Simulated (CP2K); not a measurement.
# PM6 run of CH7FSi2 (SMILES F[SiH2]C[SiH3])

What is the energy change on altering one bond length of CH7FSi2 at PM6? 

Program for the calculation: CP2K 2026.2.

4 further runs of the same task are left out: 3 that didn't finish, 1 set aside as unsound or not needed.

**1. Starting point**

The species is CH7FSi2 (11 atoms), meant as a singlet with charge 0. As SMILES, `F[SiH2]C[SiH3]`. The shape is that of a PBE0-D4/def2-TZVP optimisation. This is one conformer, not always the lowest.

Bond lengths: F1–Si2 1.604 Å, Si2–C3 1.854 Å, C3–Si4 1.877 Å, Si2–H5 1.484 Å, Si2–H6 1.484 Å, C3–H7 1.097 Å, C3–H8 1.095 Å, Si4–H9 1.485 Å, Si4–H10 1.488 Å, Si4–H11 1.487 Å. Some angles: F1–Si2–C3 109.3°, Si2–C3–Si4 115.3°, F1–Si2–H5 107.5°, F1–Si2–H6 107.1°, C3–Si2–H5 110.7°, C3–Si2–H6 112.0°, Si2–C3–H7 107.4°, Si2–C3–H8 109.5°, Si4–C3–H7 108.3°, Si4–C3–H8 109.0°.

**2. The energy at PM6**

Input file mol.inp:

```
&GLOBAL
    PROJECT_NAME mol
    RUN_TYPE ENERGY
    PRINT_LEVEL MEDIUM
&END GLOBAL
&FORCE_EVAL
    METHOD QUICKSTEP
    &DFT
        CHARGE 0
        MULTIPLICITY 1
        &QS
            METHOD PM6
            EPS_DEFAULT 1.0E-10
            &SE
                &COULOMB
                    CUTOFF [angstrom] 50
                    RC_RANGE [angstrom] 0
                &END COULOMB
                &EXCHANGE
                    CUTOFF [angstrom] 50
                    RC_RANGE [angstrom] 0
                &END EXCHANGE
            &END SE
        &END QS
        &POISSON
            PERIODIC NONE
            POISSON_SOLVER ANALYTIC
        &END POISSON
        &SCF
            SCF_GUESS ATOMIC
            EPS_SCF 1.0E-06
            MAX_SCF 30
            &OT ON
                MINIMIZER DIIS
                PRECONDITIONER FULL_ALL
            &END OT
            &OUTER_SCF
                EPS_SCF 1.0E-06
                MAX_SCF 10
            &END OUTER_SCF
        &END SCF
        &PRINT
            &MOMENTS
                PERIODIC F
                REFERENCE COM
                MAX_MOMENT 1
            &END MOMENTS
            &MO_CUBES
                NLUMO 1
                NHOMO -1
                WRITE_CUBE F
            &END MO_CUBES
            &HIRSHFELD OFF
            &END HIRSHFELD
        &END PRINT
    &END DFT
    &SUBSYS
        &CELL
            ABC [angstrom] 13.1 14.9 14
            PERIODIC NONE
        &END CELL
        &COORD
            F     -1.629100     1.667400     0.202000
            Si    -0.069200     1.498400     0.534400
            C      0.349200    -0.305900     0.605500
            Si    -0.157200    -1.306900    -0.899700
            H      0.694000     2.172900    -0.545000
            H      0.175700     2.177500     1.831400
            H      1.437100    -0.385200     0.722600
            H     -0.101300    -0.751100     1.498900
            H     -1.636400    -1.388400    -0.995700
            H      0.369900    -0.665700    -2.134100
            H      0.392600    -2.686000    -0.812200
        &END COORD
        &TOPOLOGY
            &CENTER_COORDINATES
            &END CENTER_COORDINATES
        &END TOPOLOGY
    &END SUBSYS
&END FORCE_EVAL
```

Launch:

```sh
$ OMP_NUM_THREADS=1 cp2k.psmp mol.inp > mol.out
```

What it wrote:

```text
CP2K| version string:                                       CP2K version 2026.2
[...]
 GLOBAL| Method name                                                        CP2K
[...]
 GLOBAL| Run type                                                         ENERGY
[...]
                             - Atoms:                                         11
[...]
                             - Spherical basis functions:                     33
[...]
 Number of electrons:                                                         26
[...]
     1 OT DIIS     0.15E+00    0.0     0.33064419       -25.4224177371 -2.54E+01
[...]
     8 OT DIIS     0.15E+00    0.0     0.00000052       -30.7625753575 -4.46E-10
  *** SCF run converged in     8 steps ***
  Core-core repulsion energy [eV]:                           1391.17079506387336
  Core Hamiltonian energy [eV]:                             -1358.10232242655115
  Two-electron integral energy [eV]:                        -1740.32143821562977
  Electronic energy [eV]:                                   -2228.26304153436604
  Total energy [eV]:                                         -837.09224647049268
  Atomic reference energy [eV]:                               832.39000848324531
  Heat of formation [kcal/mol]:                              -108.43619261327109
[...]
 SE_DIPOLE| Moment [Debye]         -1.82703938       0.66419694      -0.87684349
 SE_DIPOLE| Derivative [a.u.]       0.00000000       0.00000000       0.00000000
 *** WARNING in qs_scf_post_se.F:140 :: Printing of MO cube files not ***
 *** implemented for Semi-Empirical method.                           ***
 ENERGY| Total FORCE_EVAL ( QS ) energy [hartree]            -30.762575357548535
[...]
```

Wall time 0.58 s (1 thread of Arm Neoverse V1, shared host); peak memory 0.26 GiB.

**3. The distorted shape, same level**

Input file run.inp:

```
&GLOBAL
  PROJECT run
  RUN_TYPE ENERGY
  PRINT_LEVEL MEDIUM
&END GLOBAL

&FORCE_EVAL
  METHOD Quickstep
  &DFT
    CHARGE 0
    MULTIPLICITY 1
    # Quickstep
    &QS
      METHOD PM6
      EPS_DEFAULT 1.0E-10
      &SE
        &COULOMB
          CUTOFF [angstrom] 50
          RC_RANGE [angstrom] 0
        &END COULOMB
        &EXCHANGE
          CUTOFF [angstrom] 50
          RC_RANGE [angstrom] 0
        &END EXCHANGE
      &END SE
    &END QS
    # cluster boundary conditions
    &POISSON
      PERIODIC NONE
      POISSON_SOLVER ANALYTIC
    &END POISSON
    # self-consistent field
    &SCF
      SCF_GUESS ATOMIC
      EPS_SCF 1.0E-06
      MAX_SCF 30
      &OT ON
        MINIMIZER DIIS
        PRECONDITIONER FULL_ALL
      &END OT
      &OUTER_SCF
        EPS_SCF 1.0E-06
        MAX_SCF 10
      &END OUTER_SCF
    &END SCF
    # extra output
    &PRINT
      &MOMENTS
        PERIODIC F
        REFERENCE COM
        MAX_MOMENT 1
      &END MOMENTS
      &MO_CUBES
        NLUMO 1
        NHOMO -1
        WRITE_CUBE F
      &END MO_CUBES
      &HIRSHFELD OFF
      &END HIRSHFELD
    &END PRINT
  &END DFT
  &SUBSYS
    &CELL
      ABC [angstrom] 13.6 17 13.9
      PERIODIC NONE
    &END CELL
    &COORD
      F     -2.131182     3.832571     0.116680
      Si    -0.571282     3.663571     0.449080
      C      0.349200    -0.305900     0.605500
      Si    -0.157200    -1.306900    -0.899700
      H      0.191918     4.338071    -0.630320
      H     -0.326382     4.342671     1.746080
      H      1.437100    -0.385200     0.722600
      H     -0.101300    -0.751100     1.498900
      H     -1.636400    -1.388400    -0.995700
      H      0.369900    -0.665700    -2.134100
      H      0.392600    -2.686000    -0.812200
    &END COORD
    &TOPOLOGY
      &CENTER_COORDINATES
      &END CENTER_COORDINATES
    &END TOPOLOGY
  &END SUBSYS
&END FORCE_EVAL
```

Launch:

```sh
$ OMP_NUM_THREADS=1 cp2k.psmp -i run.inp > run.out 2>&1
```

What it wrote:

```text
CP2K| version string:                                       CP2K version 2026.2
[...]
 GLOBAL| Method name                                                        CP2K
[...]
 GLOBAL| Run type                                                         ENERGY
[...]
                             - Atoms:                                         11
[...]
                             - Spherical basis functions:                     33
[...]
 Number of electrons:                                                         26
[...]
     1 OT DIIS     0.15E+00    0.0     0.34927116       -25.2340924375 -2.52E+01
[...]
    11 OT DIIS     0.15E+00    0.0     0.00000073       -30.5038669018 -9.25E-10
  *** SCF run converged in    11 steps ***
  Core-core repulsion energy [eV]:                           1146.84578946235115
  Core Hamiltonian energy [eV]:                             -1344.64997960926189
  Two-electron integral energy [eV]:                        -1264.49648245559706
  Electronic energy [eV]:                                   -1976.89822083706031
  Total energy [eV]:                                         -830.05243137470916
  Atomic reference energy [eV]:                               832.39000848324531
  Heat of formation [kcal/mol]:                                53.90581299309692
[...]
 SE_DIPOLE| Moment [Debye]         -0.87818034      -5.96363652      -1.38803823
 SE_DIPOLE| Derivative [a.u.]       0.00000000       0.00000000       0.00000000
 *** WARNING in qs_scf_post_se.F:140 :: Printing of MO cube files not ***
 *** implemented for Semi-Empirical method.                           ***
 ENERGY| Total FORCE_EVAL ( QS ) energy [hartree]            -30.503866901819357
[...]
```

Run time: 0.62 s. Hardware: 1 thread of Arm Neoverse V1, shared host; peak memory 0.26 GiB.

**4. What came out**

At PM6:

```
                                                          quantity            value
                                         first shape: total energy     -30.76258 Eh
                                        first shape: dipole moment           2.13 D
                                    first shape: heat of formation  -108.4 kcal/mol
                                     distorted shape: total energy     -30.50387 Eh
                                    distorted shape: dipole moment           6.19 D
                                distorted shape: heat of formation    53.9 kcal/mol
energy change with the Si2–C3 bond stretched from 1.854 to 4.078 Å         7.040 eV
```

**Reading.** One bond (distorted shape) is far stretched, which a spin-restricted single reference describes badly. With the Si2–C3 bond stretched from 1.854 to 4.078 Å the energy rises by 7.04 eV (679 kJ/mol). The first shape isn't relaxed at this level, so the change isn't measured from a minimum. A restricted reference can't describe the breaking bond well at this length.
